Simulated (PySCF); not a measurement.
# TiBr₅ (-3): ligand-field states, part 2 of 2

PySCF 2.14.0. Atoms count from 0. Earlier steps stand in the parts before.

### Step 5. Ligand-field states: state-averaged CASSCF (apical angle at 105°) in water

Job settings and geometry (Å):

```
{"job": {"kind": "lf", "basis": {"metal": "x2c-TZVPall", "ligand": "x2c-SVPall"}, "nevpt": true, "solvent": "water", "reuse": true}, "charge": -3, "metal": "Ti", "open_shell": "d2"}
Ti     0.000000     0.000000     0.000000
Br     0.000000     0.000000     2.660000
Br     2.569363     0.000000    -0.688459
Br    -2.569363     0.000000    -0.688459
Br     0.000000     2.569363    -0.688459
Br    -0.000000    -2.569363    -0.688459
```

With the program's defaults for keys left out, this is: state-averaged CASSCF of the metal d shell, SC-NEVPT2 on the averaged canonical orbitals, state-interaction spin-orbit coupling.

The log of the run:

```text
basis functions 208, electrons 200, active (2e, 5o)
start from the orbitals of the previous structure
stage 1: DIIS on the effective Fock matrix, level shift 0.30
cycle   1  E = -13871.1923917864  dE = -1.387e+04  max|g| = 2.039e+00
cycle   2  E = -13873.1943062447  dE = -2.002e+00  max|g| = 3.744e-01
cycle   3  E = -13873.3875553527  dE = -1.932e-01  max|g| = 1.432e-01
cycle   4  E = -13873.4203222685  dE = -3.277e-02  max|g| = 6.911e-02
cycle   5  E = -13873.4315442674  dE = -1.122e-02  max|g| = 4.206e-02
cycle   6  E = -13873.4341287933  dE = -2.585e-03  max|g| = 2.507e-02
cycle   7  E = -13873.4350408206  dE = -9.120e-04  max|g| = 1.545e-02
cycle   8  E = -13873.4353569064  dE = -3.161e-04  max|g| = 8.649e-03
cycle   9  E = -13873.4354576201  dE = -1.007e-04  max|g| = 4.909e-03
cycle  10  E = -13873.4354888225  dE = -3.120e-05  max|g| = 2.633e-03
cycle  11  E = -13873.4354982863  dE = -9.464e-06  max|g| = 1.432e-03
cycle  12  E = -13873.4355012231  dE = -2.937e-06  max|g| = 7.471e-04
cycle  13  E = -13873.4355022034  dE = -9.803e-07  max|g| = 4.352e-04
cycle  14  E = -13873.4355024905  dE = -2.871e-07  max|g| = 2.664e-04
cycle  15  E = -13873.4355025792  dE = -8.871e-08  max|g| = 1.639e-04
cycle  16  E = -13873.4355026110  dE = -3.175e-08  max|g| = 9.680e-05
cycle  17  E = -13873.4355026200  dE = -9.059e-09  max|g| = 5.705e-05
cycle  18  E = -13873.4355026226  dE = -2.536e-09  max|g| = 3.395e-05
cycle  19  E = -13873.4355026235  dE = -9.732e-10  max|g| = 1.947e-05
cycle  20  E = -13873.4355026239  dE = -4.038e-10  max|g| = 1.087e-05
cycle  21  E = -13873.4355026241  dE = -1.401e-10  max|g| = 6.164e-06
converged average energy = -13873.4355026241

 mult deg   label        CASSCF/cm-1   NEVPT2/cm-1
   3   2   3E                  0.0           0.0
   3   1   3A2               604.6         699.2
   3   1   3B2              1601.4        1618.3
   3   2   3E               5350.8        5891.9
   1   1   1B2             10382.1        8508.0
   1   2   1E              11403.7        9461.0
   1   1   1A1             11783.8        9734.1
   1   1   1B1             11962.1       10134.9
   3   1   3B1              9186.6       10428.1
   3   2   3E              14877.5       13019.1
   1   1   1B2             15884.0       13835.0
   1   2   1E              16650.2       14631.9
   1   1   1A1             17671.9       15568.7
   3   1   3A2             18173.1       16605.0
   1   2   1E              21266.0       20199.1
   1   1   1B1             22037.7       21119.0
   1   1   1A2             22672.3       21620.2
   1   1   1A1             24243.8       22665.6
   1   1   1A1             43838.1       37334.0

spin-orbit levels / cm-1
      0.00  x1  3E 0.99
      9.77  x1  3E 1.00
     49.55  x2  3E 0.98
     93.42  x1  3E 0.96 3A2 0.03
    118.91  x1  3E 1.00
    774.83  x2  3A2 0.98
    786.45  x1  3A2 0.96 3E 0.03
   1687.08  x2  3B2 1.00
   1692.26  x1  3B2 0.99
   5910.97  x1  3E 1.00
   5920.24  x1  3E 1.00
   5956.99  x2  3E 1.00
   5997.01  x1  3E 1.00
   5997.69  x1  3E 1.00
   8577.76  x1  1B2 1.00
   9524.63  x2  1E 1.00
   9800.65  x1  1A1 1.00
  10200.14  x1  1B1 1.00
  10495.64  x2  3B1 1.00
  10495.76  x1  3B1 1.00
  13057.98  x1  3E 1.00
  13060.08  x1  3E 1.00
  13086.71  x2  3E 1.00
  13112.13  x1  3E 1.00
  13112.41  x1  3E 1.00
  13902.88  x1  1B2 1.00
  14699.02  x2  1E 1.00
  15634.70  x1  1A1 1.00
  16671.68  x2  3A2 1.00
  16673.70  x1  3A2 1.00
```

Run time: 37 s. Hardware: 1 thread of Arm Neoverse V1, shared host; peak memory 0.64 GiB.

Key values:

```csv
quantity,value
spin-orbit constant ζ,85 cm⁻¹
```

Powder susceptibility:

```csv
T (K),χT (cm³ K/mol),μ(eff)
2,0.061,0.70
20,0.366,1.71
100,0.795,2.52
300,1.128,3.00
```

### Step 6. Ligand-field states: state-averaged CASSCF (apical angle at 110°) in water

Job settings and geometry (Å):

```
{"job": {"kind": "lf", "basis": {"metal": "x2c-TZVPall", "ligand": "x2c-SVPall"}, "nevpt": true, "solvent": "water", "reuse": true}, "charge": -3, "metal": "Ti", "open_shell": "d2"}
Ti     0.000000     0.000000     0.000000
Br     0.000000     0.000000     2.660000
Br     2.499582     0.000000    -0.909774
Br    -2.499582     0.000000    -0.909774
Br     0.000000     2.499582    -0.909774
Br    -0.000000    -2.499582    -0.909774
```

Level: state-averaged CASSCF of the metal d shell, SC-NEVPT2 on the averaged canonical orbitals, state-interaction spin-orbit coupling.

The log of the run:

```text
basis functions 208, electrons 200, active (2e, 5o)
start from the orbitals of the previous structure
stage 1: DIIS on the effective Fock matrix, level shift 0.30
cycle   1  E = -13872.6721494170  dE = -1.387e+04  max|g| = 1.249e+00
cycle   2  E = -13873.3491270715  dE = -6.770e-01  max|g| = 2.673e-01
cycle   3  E = -13873.4122949727  dE = -6.317e-02  max|g| = 8.872e-02
cycle   4  E = -13873.4227693383  dE = -1.047e-02  max|g| = 3.837e-02
cycle   5  E = -13873.4254195533  dE = -2.650e-03  max|g| = 2.345e-02
cycle   6  E = -13873.4260542620  dE = -6.347e-04  max|g| = 1.349e-02
cycle   7  E = -13873.4263000837  dE = -2.458e-04  max|g| = 7.811e-03
cycle   8  E = -13873.4263820816  dE = -8.200e-05  max|g| = 4.096e-03
cycle   9  E = -13873.4264075280  dE = -2.545e-05  max|g| = 2.149e-03
cycle  10  E = -13873.4264152756  dE = -7.748e-06  max|g| = 1.150e-03
cycle  11  E = -13873.4264177991  dE = -2.523e-06  max|g| = 7.415e-04
cycle  12  E = -13873.4264186038  dE = -8.047e-07  max|g| = 4.592e-04
cycle  13  E = -13873.4264188674  dE = -2.636e-07  max|g| = 2.841e-04
cycle  14  E = -13873.4264189521  dE = -8.471e-08  max|g| = 1.718e-04
cycle  15  E = -13873.4264189792  dE = -2.701e-08  max|g| = 1.038e-04
cycle  16  E = -13873.4264189869  dE = -7.769e-09  max|g| = 6.186e-05
cycle  17  E = -13873.4264189895  dE = -2.598e-09  max|g| = 3.658e-05
cycle  18  E = -13873.4264189903  dE = -8.076e-10  max|g| = 2.129e-05
cycle  19  E = -13873.4264189907  dE = -3.329e-10  max|g| = 1.269e-05
cycle  20  E = -13873.4264189908  dE = -1.437e-10  max|g| = 8.378e-06
converged average energy = -13873.4264189908

 mult deg   label        CASSCF/cm-1   NEVPT2/cm-1
   3   2   3E                  0.0           0.0
   3   1   3A2              1078.4        1193.1
   3   1   3B2              1139.5        1257.2
   3   2   3E               5161.0        5777.7
   1   1   1B2             10687.7        8804.5
   1   1   1A1             11280.4        9268.8
   1   2   1E              11241.5        9328.5
   3   1   3B1              8303.1        9577.6
   1   1   1B1             12490.6       10660.6
   3   2   3E              14754.3       12837.9
   1   1   1B2             15930.3       13911.6
   1   2   1E              16831.2       14901.3
   3   1   3A2             17132.2       15473.7
   1   1   1A1             17778.4       15828.2
   1   2   1E              20819.8       19682.7
   1   1   1A2             21460.5       20354.8
   1   1   1B1             21382.7       20432.8
   1   1   1A1             23244.3       21873.4
   1   1   1A1             43088.5       36343.0

spin-orbit levels / cm-1
      0.00  x1  3E 0.99
     10.98  x1  3E 1.00
     60.45  x2  3E 0.99
    116.59  x1  3E 0.99
    130.68  x1  3E 1.00
   1269.74  x2  3A2 0.99
   1275.08  x1  3A2 0.99
   1333.70  x2  3B2 0.99
   1339.14  x1  3B2 0.99
   5802.60  x1  3E 1.00
   5810.46  x1  3E 1.00
   5849.21  x2  3E 1.00
   5891.88  x1  3E 1.00
   5892.91  x1  3E 1.00
   8876.37  x1  1B2 0.99
   9341.99  x1  1A1 1.00
   9395.98  x2  1E 0.99
   9654.71  x2  3B1 0.99
   9655.01  x1  3B1 0.99
  10731.45  x1  1B1 1.00
  12877.90  x1  3E 1.00
  12880.42  x1  3E 1.00
  12912.12  x2  3E 1.00
  12943.64  x1  3E 1.00
  12943.78  x1  3E 1.00
  13985.30  x1  1B2 1.00
  14974.92  x2  1E 1.00
  15546.00  x1  3A2 0.99
  15547.66  x2  3A2 1.00
  15904.24  x1  1A1 0.99
```

Wall time 36 s (1 thread of Arm Neoverse V1, shared host); peak memory 0.64 GiB.

Key values:

```csv
quantity,value
spin-orbit constant ζ,84 cm⁻¹
```

Powder susceptibility:

```csv
T (K),χT (cm³ K/mol),μ(eff)
2,0.049,0.63
20,0.323,1.61
100,0.785,2.50
300,1.120,2.99
```

### Step 7. The runs side by side

From the NEVPT2 states (cm⁻¹; the spread is that of the fitted one-electron ligand-field levels):

```csv
step,setting,ground state,next state,orbital spread,Racah B,ζ,"μ(eff), 300 K"
2,as given,3E,3A2 at 278,8504,676,85,3.04
3,apical angle at 90,3A2,3E at 301,9533,687,88,3.04
4,apical angle at 95,3A2,3E at 59,9152,683,86,3.06
5,apical angle at 105,3E,3A2 at 699,7781,666,85,3.00
6,apical angle at 110,3E,3A2 at 1193,7390,655,84,2.99
```

### Step 8. What came out

This closing draws on all 2 parts.

| quantity | value |
| --- | --- |
| spin-orbit constant ζ (step 2, state-averaged CASSCF in water) | 85 cm⁻¹ |
| ground multiplicity, μ(eff) at 300 K (step 2, 5 donors at 2.66 Å) | 3, 3.04 μB |
| ground multiplicity, μ(eff) at 300 K (step 3, 5 donors at 2.66 Å) | 3, 3.04 μB |
| ground multiplicity, μ(eff) at 300 K (step 4, 5 donors at 2.66 Å) | 3, 3.06 μB |
| ground multiplicity, μ(eff) at 300 K (step 5, 5 donors at 2.66 Å) | 3, 3.00 μB |
| ground multiplicity, μ(eff) at 300 K (step 6, 5 donors at 2.66 Å) | 3, 2.99 μB |

**Reading.** In step 2, χT goes from 0.07 at 2 K to 1.15 cm³ K/mol at 300 K, as higher levels fill or mix in. The spread of the ligand-field levels runs from 7390 cm⁻¹ (apical angle at 110) to 9533 cm⁻¹ (apical angle at 90); μ(eff) at 300 K: 2.99 to 3.06 μB.
